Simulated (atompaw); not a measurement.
# Pseudopotential generation for Zn: PAW (atompaw), PBE

Task: generate the file, and judge it by its logarithmic derivatives, its ghosts and its cutoff.

Method: atompaw 4.2.0.5, PBE, scalar-relativistic.

### 1 The atom and the settings

The settings as typed:

```
element                 : zinc (Zn, Z = 30)
type                    : PAW
frozen core             : [Ne]
valence charge          : 20
reference configuration : 3s2 3p6 3d10 4s2 4p0
partial waves           : 3s (bound): rc 1.00 bohr; 4s (bound): rc 1.00 bohr; 3p (bound): rc 1.10 bohr; 4p (bound, empty): rc 1.10 bohr; 3d (bound): rc 1.05 bohr; 3d channel at 4.25 Ry: rc 1.05 bohr
local potential         : bessel scheme, radius 0.90 bohr
core correction         : smooth core density matched at 0.60 bohr
augmentation charge     : besselshape compensation charge, radius 1.05 bohr; PAW radius 1.10 bohr; waves and projectors: custom rrkj gramschmidtortho
```

The outer shells as boxes (Hund's rule for the drawing; the calculation is spin-unpolarised):

```
[Ne] core
3s [↑↓]
3p [↑↓][↑↓][↑↓]
3d [↑↓][↑↓][↑↓][↑↓][↑↓]
4s [↑↓]
4p [  ][  ][  ]
```

The nodes and maxima of the atom's own shells, from an earlier all-electron run, set the scale for the radii.

All-electron outer shells of the reference configuration (PBE, scalar-relativistic, ld1.x):

```json
{"shell": "2s", "level (eV)": "-1158.33", "outermost node (bohr)": "0.07", "outermost maximum (bohr)": "0.19"}
{"shell": "2p", "level (eV)": "-1004.03", "outermost node (bohr)": "–", "outermost maximum (bohr)": "0.15"}
{"shell": "3s", "level (eV)": "-129.23", "outermost node (bohr)": "0.28", "outermost maximum (bohr)": "0.59"}
{"shell": "3p", "level (eV)": "-83.40", "outermost node (bohr)": "0.25", "outermost maximum (bohr)": "0.59"}
{"shell": "3d", "level (eV)": "-10.14", "outermost node (bohr)": "–", "outermost maximum (bohr)": "0.57"}
{"shell": "4s", "level (eV)": "-5.98", "outermost node (bohr)": "0.85", "outermost maximum (bohr)": "2.09"}
{"shell": "4p", "level (eV)": "-1.12", "outermost node (bohr)": "0.92", "outermost maximum (bohr)": "3.08"}
```

### 2 Generating the potential

The input, Zn.input:

```
Zn 30
GGA-PBE scalarrelativistic loggrid 1500 logderivrange -11 5 401
4 4 3 0 0 0
4 1 0
0 0 0
c
c
v
v
c
v
v
v
2
1.10 1.05 0.90 0.60
n
n
y
4.25
n
custom rrkj gramschmidtortho besselshape
bessel
1.00
1.00
1.10
1.10
1.05
1.05
PWSCFOUT
UPFDX 0.0125d0 UPFXMIN -7.d0 UPFZMESH 30.d0
END
```

The run is started by

```
$ atompaw < Zn.input > Zn.log
```

Output in the file Zn (summary file):

```text
 Completed calculations for Zn (AE)

 Exchange-correlation type: GGA, Perdew-Burke-Ernzerhof

 Radial integration grid is logarithmic 
 r0 =   2.7940573E-04 h =   8.3821719E-03   n =      1500 rmax =   8.0000000E+01

 Scalar relativistic calculation

 AEatom converged in  35 iterations
   nz     =  30.00
   delta  =       9.608577959265E-17

 All Electron Orbital energies:         
  n  l      occupancy      energy
  1  0      2.0000000E+00 -7.0012894E+02
  2  0      2.0000000E+00 -8.5135850E+01
  3  0      2.0000000E+00 -9.4984032E+00
  4  0      2.0000000E+00 -4.3943888E-01
  2  1      6.0000000E+00 -7.3794732E+01
  3  1      6.0000000E+00 -6.1299703E+00
  4  1      0.0000000E+00 -8.1992200E-02
  3  2      1.0000000E+01 -7.4530839E-01

 Total energy
   Total                    :    -3592.03754354119701

 ---
 Completed calculations for Zn (SC)

 Exchange-correlation type: GGA, Perdew-Burke-Ernzerhof

 Radial integration grid is logarithmic 
 r0 =   2.7940573E-04 h =   8.3821719E-03   n =      1500 rmax =   8.0000000E+01

 Scalar relativistic calculation

 SCatom converged in   2 iterations
   nz     =  30.00
   delta  =       5.067675908817E-17

 Valence Electron Orbital energies:         
  n  l      occupancy      energy
   3  0      2.0000000E+00 -9.4984032E+00
   4  0      2.0000000E+00 -4.3943888E-01
   3  1      6.0000000E+00 -6.1299703E+00
   4  1      0.0000000E+00 -8.1992199E-02
   3  2      1.0000000E+01 -7.4530839E-01

 Total energy
   Total                    :    -3592.03754355128558
   Valence                  :     -549.85705402737369

 PAW parameters: 
       lmax =            2
         rc =    1.1035001717456321     
        irc =          989
   rc_shape =    1.0581958241595326     
    rc_vloc =   0.90236025091809735     
    rc_core =   0.60336130411653932     
   Vloc: truncated form - Vps(r)=A.sin(qr)/r for r<rc
   Projector type: RRKJ pseudization + Gram-Schmidt ortho.
   Bessel compensation charge shape zeroed at   1.0582E+00

 Number of basis functions     6
 No.   n  nodes  l      Energy         Cp coeff         Occ
  1    3    2    0   -0.9498403E+01  0.1000000E+01  0.2000000E+01
  2    4    3    0   -0.4394389E+00 -0.1117793E+01  0.2000000E+01
  3    3    1    1   -0.6129970E+01  0.1000000E+01  0.6000000E+01
  4    4    2    1   -0.8199220E-01  0.5141472E+00  0.0000000E+00
  5    3    0    2   -0.7453084E+00  0.1000000E+01  0.1000000E+02
  6  999    1    2    0.4250000E+01  0.3529565E+00  0.0000000E+00

 Eigenvalues of overlap operator (in the basis of projectors):
    1        2.70548094E-01
    2        5.73986384E-01
    3        6.35624099E-01
    4        4.86755578E+00
    5        4.33721771E+01
    6        8.37618467E+01

 Orbital leakage outside PAW augmentation regions
   orb  is_core?  %out_of_sphere
   1 0    T           0.00
   2 0    T           0.00
   3 0    F           6.58
   4 0    F          96.78
   2 1    T           0.00
   3 1    F           9.94
   4 1    F          99.01
   3 2    F          26.89

 Summary of PAW energies
   Total valence energy     :   -549.85723543496226
   Smooth energy            :    265.45158395347585
   One center               :   -815.30881938843811
   Smooth kinetic           :    151.66224954064603
   Vloc energy              :     45.83014479086741
   Smooth exch-corr         :    -32.13123844846556
   One-center xc            :   -110.89128949657109
```

Run time: 3.6 s. Hardware: 1 thread of Intel Xeon 6975P-C, shared host.

All-electron and pseudo partial waves u(r) = r·R(r), from the program's wave files:

| r (bohr) | 3s AE | 3s PS | 4s AE | 4s PS |
| --- | --- | --- | --- | --- |
| 0.042 | 0.3089 | 0.2108 | 0.0722 | 0.0768 |
| 0.085 | -0.2743 | 0.4218 | -0.0655 | 0.1525 |
| 0.127 | -0.6567 | 0.6189 | -0.1542 | 0.2210 |
| 0.169 | -0.7099 | 0.8028 | -0.1632 | 0.2819 |
| 0.212 | -0.5133 | 0.9737 | -0.1121 | 0.3342 |
| 0.254 | -0.1932 | 1.1206 | -0.0323 | 0.3742 |
| 0.296 | 0.1637 | 1.2454 | 0.0544 | 0.4023 |
| 0.338 | 0.5009 | 1.3464 | 0.1335 | 0.4182 |
| 0.381 | 0.7947 | 1.4242 | 0.1985 | 0.4220 |
| 0.423 | 1.0191 | 1.4752 | 0.2432 | 0.4142 |
| 0.465 | 1.1808 | 1.5021 | 0.2690 | 0.3962 |
| 0.508 | 1.2866 | 1.5063 | 0.2775 | 0.3686 |
| 0.550 | 1.3404 | 1.4894 | 0.2706 | 0.3341 |
| 0.592 | 1.3544 | 1.4544 | 0.2512 | 0.2938 |
| 0.635 | 1.3366 | 1.4027 | 0.2214 | 0.2481 |
| 0.677 | 1.2960 | 1.3398 | 0.1848 | 0.2006 |
| 0.719 | 1.2391 | 1.2678 | 0.1429 | 0.1513 |
| 0.762 | 1.1698 | 1.1877 | 0.0963 | 0.1001 |
| 0.804 | 1.0955 | 1.1061 | 0.0487 | 0.0500 |
| 0.846 | 1.0181 | 1.0238 | 0.0002 | 0.0004 |
| 0.888 | 0.9403 | 0.9428 | -0.0484 | -0.0485 |
| 0.931 | 0.8620 | 0.8627 | -0.0973 | -0.0974 |
| 0.973 | 0.7882 | 0.7882 | -0.1439 | -0.1439 |
| 1.015 | 0.7179 | 0.7179 | -0.1888 | -0.1888 |
| 1.058 | 0.6501 | 0.6501 | -0.2329 | -0.2329 |
| 1.100 | 0.5883 | 0.5883 | -0.2737 | -0.2737 |

### 3 Scattering by logarithmic derivatives

Taken from the files of the generation run. The phase is arctan(r·u′/u) with u = r·R, unwrapped, with energies in Ry. A pole is an energy at which the radial function vanishes at the test radius. The pseudo phase is shifted by a multiple of π to meet the all-electron one at the reference energy. Levels narrower than the energy grid can be missing from the poles. The last column is the largest difference on the grid between −1 and +1 Ry.

| channel | radius (bohr) | reference (Ry) | poles AE | poles PS | window around the reference with phases within 0.05 rad (Ry) | largest difference near zero (rad) |
| --- | --- | --- | --- | --- | --- | --- |
| s | 1.10 | -0.44 | -7.39 | -7.40 | the whole range | 0.000 |
| p | 1.10 | -0.08 | -3.70 | -3.70 | the whole range | 0.000 |
| d | 1.10 | -0.75 | 2.03 | 2.03 | the whole range | 0.000 |

Phases (rad) along the scan:

| E (Ry) | s AE | s PS | d AE | d PS |
| --- | --- | --- | --- | --- |
| -11.00 | 0.084 | 0.074 | 1.289 | 1.289 |
| -10.52 | -0.487 | -0.491 | 1.282 | 1.282 |
| -10.04 | -0.930 | -0.931 | 1.274 | 1.274 |
| -9.56 | -1.188 | -1.188 | 1.265 | 1.265 |
| -9.08 | -1.339 | -1.339 | 1.255 | 1.256 |
| -8.60 | -1.435 | -1.435 | 1.245 | 1.245 |
| -8.12 | -1.501 | -1.502 | 1.233 | 1.233 |
| -7.64 | -1.550 | -1.551 | 1.219 | 1.220 |
| -7.16 | -1.587 | -1.589 | 1.204 | 1.204 |
| -6.68 | -1.618 | -1.619 | 1.186 | 1.187 |
| -6.20 | -1.643 | -1.644 | 1.166 | 1.166 |
| -5.72 | -1.665 | -1.666 | 1.141 | 1.141 |
| -5.24 | -1.685 | -1.685 | 1.111 | 1.112 |
| -4.76 | -1.702 | -1.703 | 1.075 | 1.075 |
| -4.28 | -1.718 | -1.719 | 1.028 | 1.028 |
| -3.80 | -1.733 | -1.734 | 0.965 | 0.966 |
| -3.32 | -1.748 | -1.748 | 0.879 | 0.879 |
| -2.84 | -1.762 | -1.762 | 0.753 | 0.753 |
| -2.36 | -1.775 | -1.776 | 0.557 | 0.557 |
| -1.88 | -1.789 | -1.789 | 0.244 | 0.244 |
| -1.40 | -1.803 | -1.803 | -0.206 | -0.206 |
| -0.92 | -1.817 | -1.817 | -0.669 | -0.669 |
| -0.44 | -1.831 | -1.831 | -1.003 | -1.003 |
| 0.04 | -1.847 | -1.847 | -1.214 | -1.214 |
| 0.52 | -1.862 | -1.863 | -1.350 | -1.350 |
| 1.00 | -1.879 | -1.880 | -1.444 | -1.444 |
| 1.48 | -1.897 | -1.898 | -1.512 | -1.512 |
| 1.96 | -1.917 | -1.918 | -1.564 | -1.564 |
| 2.44 | -1.938 | -1.940 | -1.607 | -1.607 |
| 2.92 | -1.961 | -1.965 | -1.643 | -1.643 |
| 3.40 | -1.986 | -1.992 | -1.674 | -1.674 |
| 3.88 | -2.014 | -2.024 | -1.702 | -1.702 |
| 4.36 | -2.046 | -2.061 | -1.728 | -1.728 |
| 4.84 | -2.083 | -2.104 | -1.753 | -1.753 |

### 4 Plane-wave convergence, by spherical Bessel functions

A separate test, outside the generator: the pseudo-atom's Hamiltonian at the reference potential is diagonalised in spherical Bessel functions j_l(qr) that vanish at 20 bohr, with q² up to the cutoff.

All-electron valence levels (Ry): 3s -9.4984, 4s -0.4394, 3p -6.1300, 4p -0.0820, 3d -0.7453. The lowest levels of each channel (Ry) by cutoff; the last column sums, over occupied levels, occupation times the distance from the level at 400 Ry. A positive value at high cutoff is not a bound level.

| cutoff (Ry) | s #1 | s #2 | p #1 | p #2 | d #1 | f #1 | Σ f·Δε (mRy) |
| --- | --- | --- | --- | --- | --- | --- | --- |
| 8 | -7.0413 | -0.2458 | -2.2051 | -0.0065 | 0.0653 | 0.1142 | 36958.4 |
| 21 | -9.0800 | -0.3742 | -5.2346 | -0.0480 | 0.0639 | 0.1142 | 14433.4 |
| 45 | -9.4851 | -0.4268 | -6.0891 | -0.0692 | -0.4855 | 0.1142 | 2896.1 |
| 90 | -9.4981 | -0.4393 | -6.1289 | -0.0810 | -0.7426 | 0.1142 | 35.5 |
| 140 | -9.4984 | -0.4394 | -6.1299 | -0.0819 | -0.7449 | 0.1142 | 6.2 |
| 160 | -9.4984 | -0.4394 | -6.1300 | -0.0819 | -0.7452 | 0.1142 | 2.5 |
| 230 | -9.4985 | -0.4394 | -6.1300 | -0.0820 | -0.7454 | 0.1142 | 0.6 |
| 300 | -9.4985 | -0.4394 | -6.1300 | -0.0820 | -0.7454 | 0.1142 | 0.2 |
| 400 | -9.4985 | -0.4394 | -6.1300 | -0.0820 | -0.7454 | 0.1142 | 0.0 |

The sum stays within 10 mRy from 140 Ry and within 1 mRy from 230 Ry. The sum leaves out empty levels, which can need more. Ghost test: no level below the all-electron spectrum of its channel (s, p, d, f tested).

### 5 Results

```
                                                quantity                                       value
               cutoffs for 10 and 1 mRy, occupied levels                           140 Ry and 230 Ry
                                            bound ghosts                                  none found
largest phase difference near zero energy, channels read                                   0.000 rad
         lowest eigenvalue of the overlap (Bessel basis)                                   0.172 (p)
        share of valence orbitals outside the PAW sphere  3s 7 %, 4s 97 %, 3p 10 %, 4p 99 %, 3d 27 %
                                                UPF file                                     written
```

The potential is very hard: the looser tolerance needs 140 Ry. The slowest occupied level is 3d: taken alone it needs 140 Ry to come within 1 mRy, against 100 Ry for 3p. It is free of bound ghosts as far as tested. Near zero energy the phases of the channels with partial waves agree within 0.001 rad. All of this concerns the isolated atom, not yet a solid.
